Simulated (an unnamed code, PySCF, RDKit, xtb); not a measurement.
# CH4ClFSi: a search for the lowest isomer, part 2 of 2

Given the formula CH4ClFSi and nothing else, which arrangement of the atoms is the most stable in the gas at 298.15 K, and what are its properties?

xtb, the unnamed code and PySCF; isolated molecules. The steps go on from the part before.

### Step 11. Putting it together

Energies in kcal/mol from c072a; G adds the thermal terms to the CCSD(T)/def2-TZVP energy. The columns left of the relaxed level are at the tight-binding geometries.

| label | SMILES | spin | GFN2-xTB | HF/STO-3G | r2SCAN-D4/def2-SVP | r2SCAN-D4/def2-SVP, relaxed | HF/def2-TZVP | MP2/def2-TZVP | CCSD(T)/def2-TZVP | G | share at equilibrium | T1 |
| --- | --- | --- | --- | --- | --- | --- | --- | --- | --- | --- | --- | --- |
| c072a | C[Si@H](F)Cl | singlet | 0.0 | 0.0 | 0.0 | 0.0 | 0.0 | 0.0 | 0.0 | 0.0 | 100.0 % | 0.010 |
| c491a | F[SiH2]CCl | singlet | 29.5 | 42.6 | 45.7 | 46.0 | 45.6 | 46.4 | 44.8 | 44.0 | < 0.1 % | 0.011 |
| c491b | F[SiH2]CCl | singlet | 30.4 | 43.1 | 46.8 | 47.1 | 46.4 | 47.5 | 45.8 | 44.5 | < 0.1 % | 0.010 |

Lowest found: c072a, `C[Si@H](F)Cl`, a singlet of point group C1. Bond lengths: C1–Si4 1.849 Å, Cl2–Si4 2.064 Å, F3–Si4 1.622 Å, C1–H5 1.101 Å, C1–H6 1.101 Å, C1–H7 1.102 Å, Si4–H8 1.482 Å. Some angles: C1–Si4–Cl2 109.8°, C1–Si4–F3 109.2°, Cl2–Si4–F3 107.4°, C1–Si4–H8 114.4°, Cl2–Si4–H8 108.3°, F3–Si4–H8 107.5°, Si4–C1–H5 110.8°, Si4–C1–H6 110.4°, Si4–C1–H7 110.7°, H5–C1–H6 108.1°.

```xyz
8

C     1.1156   -0.6163   -1.2347
Cl   -1.1487    0.9139   -2.9067
F    -1.5628   -1.5371   -1.2580
Si   -0.6803   -0.1763   -1.2177
H     1.7412    0.2899   -1.2220
H     1.3618   -1.1901   -2.1420
H     1.3746   -1.2286   -0.3560
H    -1.1103    0.5984   -0.0292
```

### Step 12. Density, orbitals and dipole (PBE0/def2-TZVPD)

Contents of input.yaml:

```yaml
crystal:
  periodic: [false, false, false]
  atoms:
    - {symbol: C, position_ang: [1.115631, -0.616307, -1.234721]}
    - {symbol: Cl, position_ang: [-1.148719, 0.913901, -2.906742]}
    - {symbol: F, position_ang: [-1.562750, -1.537077, -1.257958]}
    - {symbol: Si, position_ang: [-0.680267, -0.176261, -1.217726]}
    - {symbol: H, position_ang: [1.741209, 0.289939, -1.221991]}
    - {symbol: H, position_ang: [1.361772, -1.190101, -2.141957]}
    - {symbol: H, position_ang: [1.374570, -1.228632, -0.355965]}
    - {symbol: H, position_ang: [-1.110295, 0.598405, -0.029171]}
basis:
  gaussian:
    orbitals: def2-TZVPD
output: {forces: true, orbitals: {seedname: orbitals}}
hamiltonian:
  xc: {name: PBE0}
```

On the command line:

```
$ dft run input.yaml --threads 2 --pin off --max-ram 4350MiB --events-out events.jsonl --progress --plain --runs-dir runs
```

The program printed, shortened:

```text
Warning: RAYON_NUM_THREADS=2 ignored (pool sized by the plan → 2); use --threads N
Functional definition: PBE0
  name "PBE0"
[...]
1179 factors; their error is unknown
[...]
mean field -24213.99470519 eV, -889.8478925808 hartree, gradient 1.9e-5 eV, S^2 0.000000; 0 other end points of the search recorded, 0 dependent functions left out
[...]
reference -24213.99475194 eV, -889.8478942985 hartree; 25, 25 occupied and 177, 177 virtual orbitals, 1179 factors
Total energy: -24213.99475194 eV, -889.8478942985 hartree
Atom 0 at     1.115631    -0.616307    -1.234721 Å, force     0.210570    -0.080669    -0.012388 eV/Å
Atom 1 at    -1.148719     0.913901    -2.906742 Å, force     0.043248    -0.171325     0.291973 eV/Å
Atom 2 at    -1.562750    -1.537077    -1.257958 Å, force     0.462194     0.756600     0.028226 eV/Å
Atom 3 at    -0.680267    -0.176261    -1.217726 Å, force    -0.358194    -0.542059    -0.215155 eV/Å
Atom 4 at     1.741209     0.289939    -1.221991 Å, force    -0.191902    -0.222818     0.000521 eV/Å
Atom 5 at     1.361772    -1.190101    -2.141957 Å, force    -0.075600     0.154203     0.241159 eV/Å
Atom 6 at     1.374570    -1.228632    -0.355965 Å, force    -0.090045     0.164930    -0.223759 eV/Å
Atom 7 at    -1.110295     0.598405    -0.029171 Å, force    -0.000272    -0.058863    -0.110578 eV/Å
Dipole moment:     0.405373     0.050902     0.220825 e Å
```

Wall time 12 s (2 threads of Intel Xeon at 2.50GHz (Skylake/Cascade Lake), shared host); peak memory 0.51 GiB.

### Step 13. Frequencies after a tight-binding relaxation (GFN2-xTB)

Contents of start.xyz:

```xyz
8
c072a
C      1.115631    -0.616307    -1.234721
Cl    -1.148719     0.913901    -2.906742
F     -1.562750    -1.537077    -1.257958
Si    -0.680267    -0.176261    -1.217726
H      1.741209     0.289939    -1.221991
H      1.361772    -1.190101    -2.141957
H      1.374570    -1.228632    -0.355965
H     -1.110295     0.598405    -0.029171
```

On the command line:

```
$ xtb start.xyz --gfn 2 --ohess tight
```

The program printed, shortened:

```text
* xtb version 6.7.1
[...]
          :  # basis functions                  32          :
[...]
          :  # electrons                        26          :
[...]
          :  Hamiltonian                  GFN2-xTB          :
[...]
          :  net charge                          0          :
          :  unpaired electrons                  0          :
[...]
   *** convergence criteria satisfied after 13 iterations ***
[...]
   *** GEOMETRY OPTIMIZATION CONVERGED AFTER 6 ITERATIONS ***
[...]
   *** convergence criteria satisfied after 3 iterations ***
[...]
         ::                     SUMMARY                     ::
         :::::::::::::::::::::::::::::::::::::::::::::::::::::
         :: total energy             -15.296573640968 Eh    ::
         :: gradient norm              0.000164348603 Eh/a0 ::
         :: HOMO-LUMO gap              6.593610809667 eV    ::
         ::.................................................::
         :: SCC energy               -15.390414169391 Eh    ::
         :: -> isotropic ES            0.033665192844 Eh    ::
         :: -> anisotropic ES          0.000485640369 Eh    ::
         :: -> anisotropic XC          0.001851547220 Eh    ::
         :: -> dispersion             -0.004354115230 Eh    ::
         :: repulsion energy           0.093840528423 Eh    ::
         :: add. restraining           0.000000000000 Eh    ::
         :: total charge               0.000000000000 e     ::
         :::::::::::::::::::::::::::::::::::::::::::::::::::::
[...]
        13        2.0000           -0.4261942             -11.5973 (HOMO)
        14                         -0.1838835              -5.0037 (LUMO)
[...]
     #   Z          covCN         q      C6AA      α(0)
     1   6 C        3.651    -0.202    24.847     7.159
     2  17 Cl       0.805    -0.219   105.958    15.747
     3   9 F        0.705    -0.264    11.930     4.078
     4  14 Si       3.307     0.573   116.624    21.864
     5   1 H        0.925     0.044     2.398     2.422
     6   1 H        0.925     0.060     2.195     2.317
     7   1 H        0.925     0.048     2.350     2.397
     8   1 H        0.922    -0.040     3.862     3.074
[...]
          | TOTAL ENERGY              -15.296573640970 Eh   |
          | TOTAL ENTHALPY            -15.240542465309 Eh   |
          | TOTAL FREE ENERGY         -15.277757100240 Eh   |
          | GRADIENT NORM               0.000164330678 Eh/α |
[...]
```

### Step 14. Electronic excitations (TD-B3LYP/def2-SVPD)

An in-house driver calls PySCF's response routines at TD-B3LYP/def2-SVPD; it has no typed input.

The program printed:

```text
coarse grid: 7904 points
cycle   1  E = -889.7094917394  dE =  1.548e-01  |g| = 5.990e-01  |ddm| = 3.308e+00
cycle   2  E = -889.6217800110  dE =  8.771e-02  |g| = 9.447e-01  |ddm| = 1.425e+00
cycle   3  E = -889.7806467842  dE = -1.589e-01  |g| = 1.051e-01  |ddm| = 8.061e-01
cycle   4  E = -889.7829253291  dE = -2.279e-03  |g| = 2.283e-02  |ddm| = 1.345e-01
cycle   5  E = -889.7830488232  dE = -1.235e-04  |g| = 4.220e-03  |ddm| = 2.689e-02
cycle   6  E = -889.7830536499  dE = -4.827e-06  |g| = 1.115e-03  |ddm| = 6.577e-03
final grid: 67976 points
cycle   7  E = -889.8828653287  dE = -1.023e-05  |g| = 4.966e-03  |ddm| = 3.268e-02
cycle   8  E = -889.8828609424  dE =  4.386e-06  |g| = 6.405e-03  |ddm| = 1.277e-02
cycle   9  E = -889.8828716851  dE = -1.074e-05  |g| = 4.413e-04  |ddm| = 7.063e-03
cycle  10  E = -889.8828717209  dE = -3.580e-08  |g| = 1.286e-04  |ddm| = 5.050e-04
cycle  11  E = -889.8828717236  dE = -2.746e-09  |g| = 3.424e-05  |ddm| = 1.313e-04
cycle  12  E = -889.8828717239  dE = -2.692e-10  |g| = 4.561e-06  |ddm| = 4.744e-05
converged SCF energy = -889.8828717239

Static polarisability (au): isotropic 52.034, principal 45.852 50.618 59.632

Singlet excitations
state   eV       nm        f      main configurations
  1   7.9161    156.6   0.01422   H->L 0.56, H->L+1 0.39
  2   7.9883    155.2   0.01816   H->L+2 0.62, H->L+1 0.29
  3   8.2504    150.3   0.05977   H->L 0.34, H->L+2 0.30, H->L+1 0.30
  4   8.4297    147.1   0.05431   H-1->L+1 0.74, H-1->L+2 0.18
  5   8.6179    143.9   0.02866   H-1->L 0.75, H-1->L+2 0.17
  6   8.7502    141.7   0.00957   H-1->L+2 0.60, H-1->L+1 0.21, H-1->L 0.15
  7   8.9198    139.0   0.06453   H->L+3 0.92
  8   9.0931    136.3   0.00622   H-2->L 0.56, H-2->L+1 0.27, H-2->L+2 0.11

Triplet excitations (Tamm-Dancoff, eV): 7.5141 7.7148 7.9395
```

The roots found:

| excited state | energy (eV) | strength |
| --- | --- | --- |
| 1 | 7.916 | 0.0142 |
| 2 | 7.988 | 0.0182 |
| 3 | 8.250 | 0.0598 |
| 4 | 8.430 | 0.0543 |
| 5 | 8.618 | 0.0287 |
| 6 | 8.750 | 0.0096 |
| 7 | 8.920 | 0.0645 |
| 8 | 9.093 | 0.0062 |

### Step 15. NMR shieldings (GIAO PBE0/pcSseg-1)

An in-house driver calls PySCF's response routines at GIAO PBE0/pcSseg-1; it has no typed input.

The program printed:

```text
coarse grid: 7904 points
cycle   1  E = -889.6169294054  dE =  1.740e-01  |g| = 6.013e-01  |ddm| = 2.435e+00
cycle   2  E = -889.5611905696  dE =  5.574e-02  |g| = 8.709e-01  |ddm| = 1.056e+00
cycle   3  E = -889.6841462556  dE = -1.230e-01  |g| = 8.255e-02  |ddm| = 6.145e-01
cycle   4  E = -889.6854644058  dE = -1.318e-03  |g| = 2.124e-02  |ddm| = 7.915e-02
cycle   5  E = -889.6855534760  dE = -8.907e-05  |g| = 2.991e-03  |ddm| = 1.761e-02
cycle   6  E = -889.6855553908  dE = -1.915e-06  |g| = 1.374e-03  |ddm| = 4.186e-03
final grid: 67976 points
cycle   7  E = -889.7123177874  dE = -1.869e-05  |g| = 5.651e-03  |ddm| = 1.158e-02
cycle   8  E = -889.7123150517  dE =  2.736e-06  |g| = 6.341e-03  |ddm| = 8.696e-03
cycle   9  E = -889.7123252853  dE = -1.023e-05  |g| = 3.946e-04  |ddm| = 4.843e-03
cycle  10  E = -889.7123253029  dE = -1.756e-08  |g| = 1.517e-04  |ddm| = 3.574e-04
cycle  11  E = -889.7123253064  dE = -3.461e-09  |g| = 3.202e-05  |ddm| = 1.112e-04
cycle  12  E = -889.7123253065  dE = -1.310e-10  |g| = 9.934e-06  |ddm| = 2.912e-05
converged SCF energy = -889.7123253065

GIAO shielding tensors (ppm)
atom      isotropic    diamagn.    paramagn.     s11        s22        s33       span
  0 C      180.910     256.172     -75.262    171.398    178.934    192.396     20.997
  1 Cl     880.136    1147.492    -267.356    726.529    914.193    999.684    273.155
  2 F      328.049     468.481    -140.432    271.597    338.408    374.144    102.547
  3 Si     328.990     876.123    -547.133    290.063    330.238    366.669     76.606
  4 H       30.898      30.573       0.325     26.661     28.763     37.270     10.608
  5 H       30.485      27.913       2.572     26.492     28.493     36.470      9.978
  6 H       30.650      31.382      -0.731     26.377     27.564     38.010     11.633
  7 H       25.768      29.125      -3.357     22.396     23.401     31.507      9.110
```

Isotropic shieldings, averaged over atoms that the bond graph makes equivalent (absolute, not shifts):

| atoms | shielding (ppm) |
| --- | --- |
| C1 | 180.9 |
| Cl2 | 880.1 |
| F3 | 328.0 |
| Si4 | 329.0 |
| H5, H6, H7 | 30.68 |
| H8 | 25.77 |

### Step 16. The cation at the same geometry (PBE0/def2-TZVPD)

input.yaml, as its differences from that of step 12:

```diff
@@ -1 +1,4 @@
+basis:
+  gaussian:
+    orbitals: def2-TZVPD
 crystal:
@@ -11,6 +14,6 @@
     - {symbol: H, position_ang: [-1.110295, 0.598405, -0.029171]}
-basis:
-  gaussian:
-    orbitals: def2-TZVPD
-output: {forces: true, orbitals: {seedname: orbitals}}
+total_charge: 1
+magnetization:
+  spin_polarized: true
+  initial_magnetization: 1
 hamiltonian:
```

On the command line:

```
$ dft run input.yaml --threads 2 --pin off --max-ram 4350MiB --events-out events.jsonl --progress --plain --runs-dir runs
```

The program printed:

```text
Warning: RAYON_NUM_THREADS=2 ignored (pool sized by the plan → 2); use --threads N
[... 2 set-up lines as earlier in the session ...]
  parameter a = 0.25
  parameter kappa = 0.804
  parameter beta = 0.06672455060314922
  exchange = (1 - a)*pbe_x(kappa = kappa, mu = beta*pi^2/3) + a*exact_x
  correlation = pbe_c(beta = beta)
1179 factors; their error is unknown
mean field evaluation 1: about -24189.7237 eV, gradient 5.9e1 eV
mean field evaluation 2: about -24153.2120 eV, gradient 1.1e2 eV
mean field evaluation 4: about -24202.2462 eV, gradient 8.8e0 eV
mean field evaluation 8: about -24202.7456 eV, gradient 4.9e-1 eV
mean field evaluation 16: about -24202.7845 eV, gradient 9.3e-3 eV
mean field evaluation 32: about -24202.1526 eV, gradient 6.6e0 eV
mean field -24202.78447190 eV, -889.4359241059 hartree, gradient 2.5e-5 eV, S^2 0.757829; 2 other end points of the search recorded, 0 dependent functions left out
reference -24202.78451149 eV, -889.4359255605 hartree; 25, 24 occupied and 177, 178 virtual orbitals, 1179 factors
Total energy: -24202.78451149 eV, -889.4359255605 hartree
```

It took 25 s on 2 threads of Intel Xeon at 2.50GHz (Skylake/Cascade Lake), shared host; peak memory 0.64 GiB.

Difference from the parent: 11.21 eV.

### Step 17. The anion at the same geometry (PBE0/def2-TZVPD)

input.yaml, as its differences from that of step 16:

```diff
@@ -1,4 +1 @@
-basis:
-  gaussian:
-    orbitals: def2-TZVPD
 crystal:
@@ -14,7 +11,7 @@
     - {symbol: H, position_ang: [-1.110295, 0.598405, -0.029171]}
-total_charge: 1
-magnetization:
-  spin_polarized: true
-  initial_magnetization: 1
-hamiltonian:
-  xc: {name: PBE0}
+basis:
+  gaussian: {orbitals: def2-TZVPD}
+total_charge: -1
+magnetization: {spin_polarized: true, initial_magnetization: 1}
+hamiltonian: {xc: pbe0}
+scf: {lower_state_search: "off"}
```

On the command line:

```
$ dft run input.yaml --threads 2 --pin off --max-ram 4350MiB --events-out events.jsonl --progress --plain --runs-dir runs
```

The program printed, shortened:

```text
Warning: RAYON_NUM_THREADS=2 ignored (pool sized by the plan → 2); use --threads N
[... 2 set-up lines as earlier in the session ...]
[...]
1179 factors; their error is unknown
[...]
mean field -24212.96833021 eV, -889.8101739959 hartree, gradient 3.8e-6 eV, S^2 0.750152; 0 other end points of the search recorded, 0 dependent functions left out
reference -24212.96836265 eV, -889.8101751878 hartree; 26, 25 occupied and 176, 177 virtual orbitals, 1179 factors
Total energy: -24212.96836265 eV, -889.8101751878 hartree
Checks for a lower state left out: stability, starts, cluster_reference, orbital_swaps, neighbouring_geometries, increment
```

Wall time 16 s (2 threads of Intel Xeon at 2.50GHz (Skylake/Cascade Lake), shared host); peak memory 0.58 GiB.

Parent less the species with the added electron: -1.03 eV. The extra electron isn't bound at this geometry, so the number measures the basis, not the molecule.

### Step 18. The triplet at the same geometry (PBE0/def2-TZVPD)

input.yaml, as its differences from that of step 17:

```diff
@@ -1 +1,3 @@
+basis:
+  gaussian: {orbitals: def2-TZVPD}
 crystal:
@@ -11,7 +13,3 @@
     - {symbol: H, position_ang: [-1.110295, 0.598405, -0.029171]}
-basis:
-  gaussian: {orbitals: def2-TZVPD}
-total_charge: -1
-magnetization: {spin_polarized: true, initial_magnetization: 1}
-hamiltonian: {xc: pbe0}
-scf: {lower_state_search: "off"}
+magnetization: {spin_polarized: true, initial_magnetization: 2}
+hamiltonian: {xc: {name: PBE0}}
```

On the command line:

```
$ dft run input.yaml --threads 2 --pin off --max-ram 4350MiB --events-out events.jsonl --progress --plain --runs-dir runs
```

The program printed, shortened:

```text
Warning: RAYON_NUM_THREADS=2 ignored (pool sized by the plan → 2); use --threads N
[... 7 set-up lines as earlier in the session ...]
1179 factors; their error is unknown
mean field evaluation 1: about -24196.9601 eV, gradient 4.4e1 eV
mean field evaluation 2: about -24171.5754 eV, gradient 8.3e1 eV
mean field evaluation 4: about -24206.0061 eV, gradient 8.2e0 eV
mean field evaluation 8: about -24206.3856 eV, gradient 4.2e-1 eV
mean field evaluation 16: about -24206.4309 eV, gradient 8.4e-2 eV
mean field evaluation 32: about -24206.4665 eV, gradient 6.5e-4 eV
mean field evaluation 64: about -24206.4497 eV, gradient 1.2e0 eV
mean field -24206.46649446 eV, -889.5712359392 hartree, gradient 9.6e-6 eV, S^2 2.006615; 8 other end points of the search recorded, 0 dependent functions left out
reference -24206.46654318 eV, -889.5712377294 hartree; 26, 24 occupied and 176, 178 virtual orbitals, 1179 factors
Total energy: -24206.46654318 eV, -889.5712377294 hartree
```

It took 72 s on 2 threads of Intel Xeon at 2.50GHz (Skylake/Cascade Lake), shared host; peak memory 0.89 GiB.

It lies 7.53 eV above the singlet.

### Step 19. Stability of the closed-shell solution (PBE0/def2-SVP)

Contents of job.py:

```python
from pyscf import gto, dft

mol = gto.M(
    atom='''
C        1.115631      -0.616307      -1.234721
Cl      -1.148719       0.913901      -2.906742
F       -1.562750      -1.537077      -1.257958
Si      -0.680267      -0.176261      -1.217726
H        1.741209       0.289939      -1.221991
H        1.361772      -1.190101      -2.141957
H        1.374570      -1.228632      -0.355965
H       -1.110295       0.598405      -0.029171
''',
    max_memory=3100,
    verbose=3,
    basis='def2-svp',
)

calc0 = dft.RKS(mol, xc='pbe0')
calc0 = calc0.density_fit(auxbasis='def2-universal-jkfit')
calc0.max_cycle = 100
calc0.grids.level = 3
calc0.kernel()
if not calc0.converged:
    calc0 = calc0.newton().run(calc0.mo_coeff, calc0.mo_occ)

e_tot = calc0.e_tot
print('E = %.10f Eh' % e_tot)
mo_i, mo_e, stable_i, stable_e = calc0.stability(internal=True, external=True, return_status=True)
print('stable: internal', stable_i, 'external', stable_e)
```

On the command line:

```
$ OMP_NUM_THREADS=2 python job.py
```

The program printed:

```text
converged SCF energy = -889.408568042005
E = -889.4085680420 Eh
<class 'pyscf.df.df_jk.DFRKS'> wavefunction is stable in the internal stability analysis
<class 'pyscf.df.df_jk.DFRKS'> wavefunction is stable in the real -> complex stability analysis
<class 'pyscf.df.df_jk.DFRKS'> wavefunction is stable in the RHF/RKS -> UHF/UKS stability analysis
stable: internal True external True
```

### Step 20. Outcome

The summary covers parts 1 to 2.

| quantity | value |
| --- | --- |
| lowest structure found | C[Si@H](F)Cl, singlet, C1 |
| next finalist | F[SiH2]CCl, singlet, 44.0 kcal/mol higher in G |
| share at equilibrium, among the finalists | 100.0 % |
| funnel | 20 starts, 19 minima at GFN2-xTB, 7 screening runs, 3 relaxed, 3 ranked |
| harmonic wavenumbers, lowest and highest (r2SCAN-D4/def2-SVP) | 155 and 3155 cm⁻¹ |
| rotational constants, same geometry | 0.2015, 0.1089, 0.07913 cm⁻¹ |
| dipole moment (PBE0/def2-TZVPD) | 2.23 D |
| HOMO energy (PBE0/def2-TZVPD) | -9.04 eV |
| LUMO energy (PBE0/def2-TZVPD) | 0.18 eV |
| HOMO–LUMO gap (PBE0/def2-TZVPD) | 9.22 eV |
| lowest excitation (TD-B3LYP/def2-SVPD) | 7.92 eV (f = 0.014) |
| strongest of the states computed, same level | 8.92 eV (f = 0.065) |
| lowest triplet excitation, same level, Tamm-Dancoff | 7.51 eV |
| vertical ionisation energy | 11.21 eV |
| vertical electron affinity | -1.03 eV (unbound: the value depends on the basis) |
| vertical triplet less singlet | +7.53 eV |

**Reading.** The lowest structure found is `C[Si@H](F)Cl`. The margin of 44.0 kcal/mol over the next finalist is beyond the usual error of the last level; it says nothing of structures that weren't ranked. GFN2-xTB, HF/STO-3G, r2SCAN-D4/def2-SVP, r2SCAN-D4/def2-SVP, relaxed, HF/def2-TZVP and MP2/def2-TZVP already put its bonding pattern lowest among the structures in one piece. The search is not exhaustive (a finite list of starts, one conformer a finalist), so a lower isomer can't be ruled out. Patterns outside the rules of the enumeration were met only by chance. The lowest isomer need not be the one that is made and kept in a bottle, which depends on barriers.
